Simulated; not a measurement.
# WSe: energy against volume

Aim, for WSe: follow the energy without spin against volume.

Method: DFT r2SCAN+U, scalar-relativistic, plane waves, PAW.

7 further runs of the same task are left out: 7 that didn't finish. Runs told in other sessions of the task aren't counted.

## Step 1: The system as given

Symmetry: Fm-3m, No. 225, cubic system. The conventional cell has a = 5.706 Å, b = 5.706 Å, c = 5.706 Å, α = 90.00°, β = 90.00°, γ = 90.00°. W (site symmetry m-3m) is surrounded by 6 Se at 2.85 Å. Around Se (site symmetry m-3m) lie 6 W at 2.85 Å.

Coordinates:

```cif
data_structure
_symmetry_space_group_name_H-M 'P 1'
_symmetry_Int_Tables_number 1
_cell_length_a 4.0348
_cell_length_b 4.0348
_cell_length_c 4.0348
_cell_angle_alpha 60.000
_cell_angle_beta 60.000
_cell_angle_gamma 60.000
_cell_volume 46.44
loop_
_atom_site_label
_atom_site_type_symbol
_atom_site_fract_x
_atom_site_fract_y
_atom_site_fract_z
_atom_site_occupancy
W1 W 0.00000 0.00000 0.00000 1
Se1 Se 0.50000 0.50000 0.50000 1
```

It is the result of an earlier relaxation at this level (volume 23.22 Å³/atom; gap on the mesh: none (metal), site moments up to 3.2 μB).

The structure is invented: a known structure type filled with these elements, not a reported compound.

## Step 2: V/V0 = 0.8, start: no spin polarisation

input.yaml reads:

```yaml
crystal:
  lattice:
    - [0.0, 2.6484959801, 2.6484959801]
    - [2.6484959801, 0.0, 2.6484959801]
    - [2.6484959801, 2.6484959801, 0.0]
  atoms:
    - { symbol: W, position: [0.0, 0.0, 0.0] }
    - { symbol: Se, position: [0.5, 0.5, 0.5] }
basis:
  ecutwfc: 500
kpoints:
  mp_grid: { grid: [12, 12, 12] }
hamiltonian:
  xc: r2scan
  hubbard: { sites: [{ species: W, l: d, u_eff: 6.2 }] }
scf:
  occupations: { method: gaussian, width: 0.1 }
output:
  forces: true
  stress: true
  eigenvalues: true
```

Launch:

```bash
dft run input.yaml --threads 1 --pin off --max-ram 2560MiB --backend cpu --events-out ev --progress --plain --runs-dir out
```

The log of the run (excerpt; [...] marks lines left out):

```text
Warning: RAYON_NUM_THREADS=1 ignored (pool sized by the plan → 1); use --threads N
W: projections on atomic orbitals take those of the free atom [Kr 4d10 4f14] 5s2 5p6 5d4 6s2, of charge +0.00 (hamiltonian.pseudopotentials.projection_atoms); the dataset's partial waves leave at most 6.5e-5 of an orbital's norm unspanned inside its sphere
Se: projections on atomic orbitals take those of the free atom [Ar] 3d10 4s2 4p4, of charge +0.00 (hamiltonian.pseudopotentials.projection_atoms); the dataset's partial waves leave at most 2.3e-6 of an orbital's norm unspanned inside its sphere
[...]
Pseudopotentials: kind: paw
Pseudopotential: W, paw, valence charge 14, recommended cutoff 500 eV (meta_gga), W.paw
Pseudopotential: Se, paw, valence charge 16, recommended cutoff 500 eV (meta_gga), Se.paw
Functional definition: r2SCAN
[...]
Crystal: 2 atoms, lattice volume = 37.156 Å³
Basis set: ecut = 500 eV, 941 PW (Γ), exchange–correlation on 120×120×120 points (64 copies of the dense FFT grid, shifted against one another)
Bands: 19, of which v1, the nominal top of the filled ones, is band 15 counted from 1 (14 counted from 0)
Symmetry: 48 space group operations
Space group: Fm-3m (ITA 225), of the structure as read, at distance tolerance 3.3e-5 Å
k-points: 72 of 1728
[...]
SCF iter   1: F=—  HF=-15864.607920 eV  |F-HF|=—  |Δ(HF+E_count)|=         —  Δρ=2.20e-2  dr2=8.29e-2  dr2_τ=2.00e-2  ethr=2.74e-4  ⟨swp⟩=1.0  Hψ=7956  notcnv=0
[...]
SCF iter  10: F=-15866.062190 eV  HF=-15866.062190 eV  |F-HF|=3.71e-9  |Δ(HF+E_count)|=   5.18e-7  Δρ=4.94e-6  dr2=9.83e-9  dr2_τ=3.80e-10  ethr=3.33e-10  ⟨swp⟩=6.0  Hψ=6341  notcnv=0
[...]
SCF converged after 10 iterations
Free energy (F): -15866.062190 eV
[...]
E sigma→0 (E₀):  -15866.052335 eV
Entropy (-TS):   -0.019710 eV (-9.855 meV/atom)
Fermi energy:    15.820365 eV
[...]
--- Forces (eV/Å), atoms counted from 1 ---
  atom   1  W     -0.00000000    -0.00000000     0.00000000
  atom   2  Se     0.00000000     0.00000000     0.00000000
[...]
--- Stress (GPa, compression-positive) ---
        2.529494       0.000000      -0.000000
        0.000000       2.529494       0.000000
        0.000000       0.000000       2.529494
  P = ⅓ Tr σ = 2.5295 GPa (25.295 kbar)
--- Band table (eV; the first three rows and the last of 72) ---
  k-point 0: bands = ["-59.7650", "-33.4617", "-33.4617", "-33.4447", "-33.4447", "-33.4447", "-23.4086", "-23.4086", "-23.4086", "-0.3289", "13.2682", "13.2682", "13.2682", "13.8133", "13.8133", "13.8133", "17.0076", "17.0076", "18.2954"]
[...]
Occupation matrices written to <dir>
```

It took 9.5 s on 1 thread of Oxide Virtual Turin-like (Zen 5), shared host; peak memory 0.57 GiB.

Read-out: -7933.0262 eV/atom at zero smearing, pressure 2.53 GPa and no gap on the mesh. The log warns that the count of filled bands differs between k-points.

## Step 3: V/V0 = 0.86, start: no spin polarisation

Edit input.yaml of step 2 so:

```diff
@@ -2,5 +2,5 @@
   lattice:
-    - [0.0, 2.6484959801, 2.6484959801]
-    - [2.6484959801, 0.0, 2.6484959801]
-    - [2.6484959801, 2.6484959801, 0.0]
+    - [0.0, 2.7131187715, 2.7131187715]
+    - [2.7131187715, 0.0, 2.7131187715]
+    - [2.7131187715, 2.7131187715, 0.0]
   atoms:
```

Launch:

```bash
dft run input.yaml --threads 1 --pin off --max-ram 2560MiB --backend cpu --events-out ev --progress --plain --runs-dir out
```

The log of the run (excerpt; [...] marks lines left out):

```text
Warning: RAYON_NUM_THREADS=1 ignored (pool sized by the plan → 1); use --threads N
W: projections on atomic orbitals take those of the free atom [Kr 4d10 4f14] 5s2 5p6 5d4 6s2, of charge +0.00 (hamiltonian.pseudopotentials.projection_atoms); the dataset's partial waves leave at most 6.5e-5 of an orbital's norm unspanned inside its sphere
Se: projections on atomic orbitals take those of the free atom [Ar] 3d10 4s2 4p4, of charge +0.00 (hamiltonian.pseudopotentials.projection_atoms); the dataset's partial waves leave at most 2.3e-6 of an orbital's norm unspanned inside its sphere
[...]
[... 4 set-up lines as earlier in the session ...]
[...]
Crystal: 2 atoms, lattice volume = 39.943 Å³
[...]
SCF iter  10: F=-15866.033595 eV  HF=-15866.033595 eV  |F-HF|=6.50e-9  |Δ(HF+E_count)|=   5.21e-6  Δρ=5.67e-6  dr2=1.60e-8  dr2_τ=1.22e-9  ethr=3.33e-10  ⟨swp⟩=3.3  Hψ=5942  notcnv=0
[...]
SCF converged after 10 iterations
Free energy (F): -15866.033595 eV
[...]
E sigma→0 (E₀):  -15866.021980 eV
Entropy (-TS):   -0.023231 eV (-11.616 meV/atom)
Fermi energy:    14.307713 eV
[...]
--- Forces (eV/Å), atoms counted from 1 ---
  atom   1  W     -0.00000000    -0.00000000     0.00000000
  atom   2  Se     0.00000000    -0.00000000     0.00000000
[...]
--- Stress (GPa, compression-positive) ---
       -5.275270       0.000000       0.000000
        0.000000      -5.275270       0.000000
        0.000000      -0.000000      -5.275270
  P = ⅓ Tr σ = -5.2753 GPa (-52.753 kbar)
--- Band table (eV; the first three rows and the last of 72) ---
  k-point 0: bands = ["-61.2622", "-34.7309", "-34.7309", "-34.7168", "-34.7168", "-34.7168", "-24.8805", "-24.8805", "-24.8805", "-1.2275", "12.0500", "12.0500", "12.0500", "12.4542", "12.4542", "12.4542", "15.9164", "15.9164", "16.3003"]
[...]
Occupation matrices written to <dir>
```

Wall time 11 s (1 thread of Oxide Virtual Turin-like (Zen 5), shared host); peak memory 0.57 GiB.

This run gives -7933.0110 eV/atom at zero smearing, pressure -5.28 GPa and no gap on the mesh. The log warns that the count of filled bands differs between k-points.

## Step 4: V/V0 = 0.92, start: no spin polarisation

Edit input.yaml of step 3 so:

```diff
@@ -2,5 +2,5 @@
   lattice:
-    - [0.0, 2.7131187715, 2.7131187715]
-    - [2.7131187715, 0.0, 2.7131187715]
-    - [2.7131187715, 2.7131187715, 0.0]
+    - [0.0, 2.7748015699, 2.7748015699]
+    - [2.7748015699, 0.0, 2.7748015699]
+    - [2.7748015699, 2.7748015699, 0.0]
   atoms:
```

Launch:

```bash
dft run input.yaml --threads 1 --pin off --max-ram 2560MiB --backend cpu --events-out ev --progress --plain --runs-dir out
```

The log of the run (excerpt; [...] marks lines left out):

```text
Warning: RAYON_NUM_THREADS=1 ignored (pool sized by the plan → 1); use --threads N
W: projections on atomic orbitals take those of the free atom [Kr 4d10 4f14] 5s2 5p6 5d4 6s2, of charge +0.00 (hamiltonian.pseudopotentials.projection_atoms); the dataset's partial waves leave at most 6.5e-5 of an orbital's norm unspanned inside its sphere
Se: projections on atomic orbitals take those of the free atom [Ar] 3d10 4s2 4p4, of charge +0.00 (hamiltonian.pseudopotentials.projection_atoms); the dataset's partial waves leave at most 2.3e-6 of an orbital's norm unspanned inside its sphere
[...]
[... 4 set-up lines as earlier in the session ...]
[...]
Crystal: 2 atoms, lattice volume = 42.729 Å³
[...]
k-points: 72 of 1728
[...]
SCF iter   1: F=—  HF=-15864.211687 eV  |F-HF|=—  |Δ(HF+E_count)|=         —  Δρ=2.09e-2  dr2=1.07e-1  dr2_τ=8.39e-3  ethr=3.56e-4  ⟨swp⟩=1.2  Hψ=16389  notcnv=0
[...]
SCF iter  11: F=-15865.894195 eV  HF=-15865.894195 eV  |F-HF|=1.06e-9  |Δ(HF+E_count)|=   3.57e-7  Δρ=2.68e-6  dr2=3.89e-9  dr2_τ=2.32e-10  ethr=2.93e-10  ⟨swp⟩=4.2  Hψ=4839  notcnv=0
[...]
SCF converged after 11 iterations
Free energy (F): -15865.894195 eV
[...]
E sigma→0 (E₀):  -15865.880868 eV
Entropy (-TS):   -0.026653 eV (-13.326 meV/atom)
Fermi energy:    12.977683 eV
[...]
--- Forces (eV/Å), atoms counted from 1 ---
  atom   1  W     -0.00000000     0.00000000     0.00000000
  atom   2  Se     0.00000000    -0.00000000    -0.00000000
[...]
--- Stress (GPa, compression-positive) ---
      -10.389191      -0.000000       0.000000
        0.000000     -10.389191       0.000000
        0.000000       0.000000     -10.389191
  P = ⅓ Tr σ = -10.3892 GPa (-103.892 kbar)
--- Band table (eV; the first three rows and the last of 72) ---
[... band rows left out ...]
[...]
Occupation matrices written to <dir>
```

Wall time 12 s (1 thread of Oxide Virtual Turin-like (Zen 5), shared host); peak memory 0.58 GiB.

Result: -7932.9404 eV/atom at zero smearing, pressure -10.39 GPa and no gap on the mesh. The log warns that the count of filled bands differs between k-points.

## Step 5: V/V0 = 0.96, start: no spin polarisation

Edit input.yaml of step 4 so:

```diff
@@ -2,5 +2,5 @@
   lattice:
-    - [0.0, 2.7748015699, 2.7748015699]
-    - [2.7748015699, 0.0, 2.7748015699]
-    - [2.7748015699, 2.7748015699, 0.0]
+    - [0.0, 2.8144469487, 2.8144469487]
+    - [2.8144469487, 0.0, 2.8144469487]
+    - [2.8144469487, 2.8144469487, 0.0]
   atoms:
```

Launch:

```bash
dft run input.yaml --threads 1 --pin off --max-ram 2560MiB --backend cpu --events-out ev --progress --plain --runs-dir out
```

The log of the run (excerpt; [...] marks lines left out):

```text
Warning: RAYON_NUM_THREADS=1 ignored (pool sized by the plan → 1); use --threads N
W: projections on atomic orbitals take those of the free atom [Kr 4d10 4f14] 5s2 5p6 5d4 6s2, of charge +0.00 (hamiltonian.pseudopotentials.projection_atoms); the dataset's partial waves leave at most 6.5e-5 of an orbital's norm unspanned inside its sphere
Se: projections on atomic orbitals take those of the free atom [Ar] 3d10 4s2 4p4, of charge +0.00 (hamiltonian.pseudopotentials.projection_atoms); the dataset's partial waves leave at most 2.3e-6 of an orbital's norm unspanned inside its sphere
[...]
[... 4 set-up lines as earlier in the session ...]
[...]
Crystal: 2 atoms, lattice volume = 44.587 Å³
[...]
k-points: 72 of 1728
[...]
SCF iter   1: F=—  HF=-15864.003942 eV  |F-HF|=—  |Δ(HF+E_count)|=         —  Δρ=2.07e-2  dr2=1.25e-1  dr2_τ=6.56e-3  ethr=4.12e-4  ⟨swp⟩=1.2  Hψ=16024  notcnv=0
[...]
SCF iter  12: F=-15865.759400 eV  HF=-15865.759400 eV  |F-HF|=1.87e-10  |Δ(HF+E_count)|=   1.00e-7  Δρ=1.60e-6  dr2=1.56e-9  dr2_τ=7.00e-11  ethr=3.33e-10  ⟨swp⟩=8.8  Hψ=7263  notcnv=0
[...]
SCF converged after 12 iterations
Free energy (F): -15865.759400 eV
[...]
E sigma→0 (E₀):  -15865.744861 eV
Entropy (-TS):   -0.029079 eV (-14.539 meV/atom)
Fermi energy:    12.176516 eV
[...]
--- Forces (eV/Å), atoms counted from 1 ---
  atom   1  W     -0.00000000     0.00000000     0.00000000
  atom   2  Se     0.00000000    -0.00000000     0.00000000
[...]
--- Stress (GPa, compression-positive) ---
      -12.742243       0.000000       0.000000
        0.000000     -12.742243       0.000000
        0.000000       0.000000     -12.742243
  P = ⅓ Tr σ = -12.7422 GPa (-127.422 kbar)
--- Band table (eV; the first three rows and the last of 72) ---
[... band rows left out ...]
[...]
Occupation matrices written to <dir>
```

Run time: 12 s. Hardware: 1 thread of Oxide Virtual Turin-like (Zen 5), shared host; peak memory 0.59 GiB.

Result: -7932.8724 eV/atom at zero smearing, pressure -12.74 GPa and no gap on the mesh. The log warns that the count of filled bands differs between k-points.

## Step 6: V/V0 = 1.04, start: no spin polarisation

Edit input.yaml of step 5 so:

```diff
@@ -2,5 +2,5 @@
   lattice:
-    - [0.0, 2.8144469487, 2.8144469487]
-    - [2.8144469487, 0.0, 2.8144469487]
-    - [2.8144469487, 2.8144469487, 0.0]
+    - [0.0, 2.8905496635, 2.8905496635]
+    - [2.8905496635, 0.0, 2.8905496635]
+    - [2.8905496635, 2.8905496635, 0.0]
   atoms:
```

Launch:

```bash
dft run input.yaml --threads 1 --pin off --max-ram 2560MiB --backend cpu --events-out ev --progress --plain --runs-dir out
```

The log of the run (excerpt; [...] marks lines left out):

```text
Warning: RAYON_NUM_THREADS=1 ignored (pool sized by the plan → 1); use --threads N
W: projections on atomic orbitals take those of the free atom [Kr 4d10 4f14] 5s2 5p6 5d4 6s2, of charge +0.00 (hamiltonian.pseudopotentials.projection_atoms); the dataset's partial waves leave at most 6.5e-5 of an orbital's norm unspanned inside its sphere
Se: projections on atomic orbitals take those of the free atom [Ar] 3d10 4s2 4p4, of charge +0.00 (hamiltonian.pseudopotentials.projection_atoms); the dataset's partial waves leave at most 2.3e-6 of an orbital's norm unspanned inside its sphere
[...]
[... 4 set-up lines as earlier in the session ...]
[...]
Crystal: 2 atoms, lattice volume = 48.303 Å³
[...]
k-points: 72 of 1728
[...]
SCF iter   1: F=—  HF=-15863.532708 eV  |F-HF|=—  |Δ(HF+E_count)|=         —  Δρ=2.05e-2  dr2=1.77e-1  dr2_τ=4.91e-3  ethr=5.87e-4  ⟨swp⟩=1.2  Hψ=15925  notcnv=0
[...]
SCF iter  14: F=-15865.425768 eV  HF=-15865.425768 eV  |F-HF|=4.34e-9  |Δ(HF+E_count)|=   4.69e-9  Δρ=3.82e-6  dr2=8.13e-9  dr2_τ=6.01e-10  ethr=3.33e-10  ⟨swp⟩=9.5  Hψ=7912  notcnv=0
[...]
SCF converged after 14 iterations
Free energy (F): -15865.425768 eV
[...]
E sigma→0 (E₀):  -15865.408661 eV
Entropy (-TS):   -0.034214 eV (-17.107 meV/atom)
Fermi energy:    10.746874 eV
[...]
--- Forces (eV/Å), atoms counted from 1 ---
  atom   1  W     -0.00000000     0.00000000     0.00000000
  atom   2  Se     0.00000000     0.00000000     0.00000000
[...]
--- Stress (GPa, compression-positive) ---
      -15.704929      -0.000000      -0.000000
        0.000000     -15.704929       0.000000
        0.000000       0.000000     -15.704929
  P = ⅓ Tr σ = -15.7049 GPa (-157.049 kbar)
--- Band table (eV; the first three rows and the last of 72) ---
[... band rows left out ...]
[...]
Occupation matrices written to <dir>
```

Run time: 15 s. Hardware: 1 thread of Oxide Virtual Turin-like (Zen 5), shared host; peak memory 0.6 GiB.

Result: -7932.7043 eV/atom at zero smearing, pressure -15.70 GPa and no gap on the mesh. The log warns that the count of filled bands differs between k-points.

## Step 7: V/V0 = 1.1, start: no spin polarisation

Edit input.yaml of step 6 so:

```diff
@@ -2,5 +2,5 @@
   lattice:
-    - [0.0, 2.8905496635, 2.8905496635]
-    - [2.8905496635, 0.0, 2.8905496635]
-    - [2.8905496635, 2.8905496635, 0.0]
+    - [0.0, 2.9451011648, 2.9451011648]
+    - [2.9451011648, 0.0, 2.9451011648]
+    - [2.9451011648, 2.9451011648, 0.0]
   atoms:
```

Launch:

```bash
dft run input.yaml --threads 1 --pin off --max-ram 2560MiB --backend cpu --events-out ev --progress --plain --runs-dir out
```

The log of the run (excerpt; [...] marks lines left out):

```text
Warning: RAYON_NUM_THREADS=1 ignored (pool sized by the plan → 1); use --threads N
W: projections on atomic orbitals take those of the free atom [Kr 4d10 4f14] 5s2 5p6 5d4 6s2, of charge +0.00 (hamiltonian.pseudopotentials.projection_atoms); the dataset's partial waves leave at most 6.5e-5 of an orbital's norm unspanned inside its sphere
Se: projections on atomic orbitals take those of the free atom [Ar] 3d10 4s2 4p4, of charge +0.00 (hamiltonian.pseudopotentials.projection_atoms); the dataset's partial waves leave at most 2.3e-6 of an orbital's norm unspanned inside its sphere
[...]
[... 4 set-up lines as earlier in the session ...]
[...]
Crystal: 2 atoms, lattice volume = 51.089 Å³
[...]
k-points: 72 of 1728
[...]
SCF iter   1: F=—  HF=-15863.156535 eV  |F-HF|=—  |Δ(HF+E_count)|=         —  Δρ=2.08e-2  dr2=2.39e-1  dr2_τ=5.25e-3  ethr=7.92e-4  ⟨swp⟩=1.2  Hψ=15931  notcnv=0
[...]
SCF iter  12: F=-15865.141429 eV  HF=-15865.141429 eV  |F-HF|=4.99e-8  |Δ(HF+E_count)|=   1.00e-7  Δρ=9.32e-6  dr2=7.68e-8  dr2_τ=6.14e-9  ethr=3.33e-10  ⟨swp⟩=8.3  Hψ=8494  notcnv=0
[...]
SCF converged after 12 iterations
Free energy (F): -15865.141429 eV
[...]
E sigma→0 (E₀):  -15865.122354 eV
Entropy (-TS):   -0.038150 eV (-19.075 meV/atom)
Fermi energy:    9.802983 eV
[...]
--- Forces (eV/Å), atoms counted from 1 ---
  atom   1  W     -0.00000000     0.00000000     0.00000000
  atom   2  Se     0.00000000    -0.00000000    -0.00000000
[...]
--- Stress (GPa, compression-positive) ---
      -16.873305       0.000000      -0.000000
        0.000000     -16.873305       0.000000
        0.000000       0.000000     -16.873305
  P = ⅓ Tr σ = -16.8733 GPa (-168.733 kbar)
--- Band table (eV; the first three rows and the last of 72) ---
[... band rows left out ...]
[...]
Occupation matrices written to <dir>
```

Wall time 13 s (1 thread of Oxide Virtual Turin-like (Zen 5), shared host); peak memory 0.64 GiB.

This run gives -7932.5612 eV/atom at zero smearing, pressure -16.87 GPa and no gap on the mesh. The log warns that the count of filled bands differs between k-points.

## Step 8: V/V0 = 1.18, start: no spin polarisation

Edit input.yaml of step 7 so:

```diff
@@ -2,5 +2,5 @@
   lattice:
-    - [0.0, 2.9451011648, 2.9451011648]
-    - [2.9451011648, 0.0, 2.9451011648]
-    - [2.9451011648, 2.9451011648, 0.0]
+    - [0.0, 3.0148334478, 3.0148334478]
+    - [3.0148334478, 0.0, 3.0148334478]
+    - [3.0148334478, 3.0148334478, 0.0]
   atoms:
```

Launch:

```bash
dft run input.yaml --threads 1 --pin off --max-ram 2560MiB --backend cpu --events-out ev --progress --plain --runs-dir out
```

The log of the run (excerpt; [...] marks lines left out):

```text
Warning: RAYON_NUM_THREADS=1 ignored (pool sized by the plan → 1); use --threads N
W: projections on atomic orbitals take those of the free atom [Kr 4d10 4f14] 5s2 5p6 5d4 6s2, of charge +0.00 (hamiltonian.pseudopotentials.projection_atoms); the dataset's partial waves leave at most 6.5e-5 of an orbital's norm unspanned inside its sphere
Se: projections on atomic orbitals take those of the free atom [Ar] 3d10 4s2 4p4, of charge +0.00 (hamiltonian.pseudopotentials.projection_atoms); the dataset's partial waves leave at most 2.3e-6 of an orbital's norm unspanned inside its sphere
[...]
[... 4 set-up lines as earlier in the session ...]
[...]
Crystal: 2 atoms, lattice volume = 54.805 Å³
[...]
k-points: 72 of 1728
[...]
SCF iter   1: F=—  HF=-15862.646260 eV  |F-HF|=—  |Δ(HF+E_count)|=         —  Δρ=2.15e-2  dr2=3.42e-1  dr2_τ=7.36e-3  ethr=1.14e-3  ⟨swp⟩=1.1  Hψ=15922  notcnv=0
[...]
SCF iter  13: F=-15864.740831 eV  HF=-15864.740831 eV  |F-HF|=1.38e-8  |Δ(HF+E_count)|=   6.52e-8  Δρ=5.28e-6  dr2=2.44e-8  dr2_τ=2.97e-9  ethr=3.33e-10  ⟨swp⟩=9.4  Hψ=7372  notcnv=0
[...]
SCF converged after 13 iterations
Free energy (F): -15864.740831 eV
[...]
E sigma→0 (E₀):  -15864.719187 eV
Entropy (-TS):   -0.043288 eV (-21.644 meV/atom)
Fermi energy:    8.686661 eV
[...]
--- Forces (eV/Å), atoms counted from 1 ---
  atom   1  W     -0.00000000     0.00000000    -0.00000000
  atom   2  Se     0.00000000     0.00000000    -0.00000000
[...]
--- Stress (GPa, compression-positive) ---
      -17.539187      -0.000000       0.000000
       -0.000000     -17.539187      -0.000000
        0.000000       0.000000     -17.539187
  P = ⅓ Tr σ = -17.5392 GPa (-175.392 kbar)
--- Band table (eV; the first three rows and the last of 72) ---
[... band rows left out ...]
[...]
Occupation matrices written to <dir>
```

It took 15 s on 1 thread of Oxide Virtual Turin-like (Zen 5), shared host; peak memory 0.65 GiB.

Read-out: -7932.3596 eV/atom at zero smearing, pressure -17.54 GPa and no gap on the mesh. The log warns that the count of filled bands differs between k-points.

## Step 9: What the volume changes

The cell is scaled evenly at fixed fractional positions; V0 is the volume of the base cell. Start: no spin polarisation.

```csv
V/V0,energy above the lowest (meV/atom),pressure (GPa)
0.80,0.00,2.5
0.86,15.2,-5.3
0.92,85.7,-10.4
0.96,154,-12.7
1.00,234,-14.5
1.04,322,-15.7
1.10,465,-16.9
1.18,667,-17.5
```

## Step 10: Summary of results

| quantity | value |
| --- | --- |
| lowest point, start “no spin polarisation” | V/V0 = 0.80 |

The pressure passes through zero near V/V0 = 0.819, about 19.03 Å³/atom. The base cell is magnetic, so this curve without spin is not the ground state's. Spin-orbit coupling is left out for W.
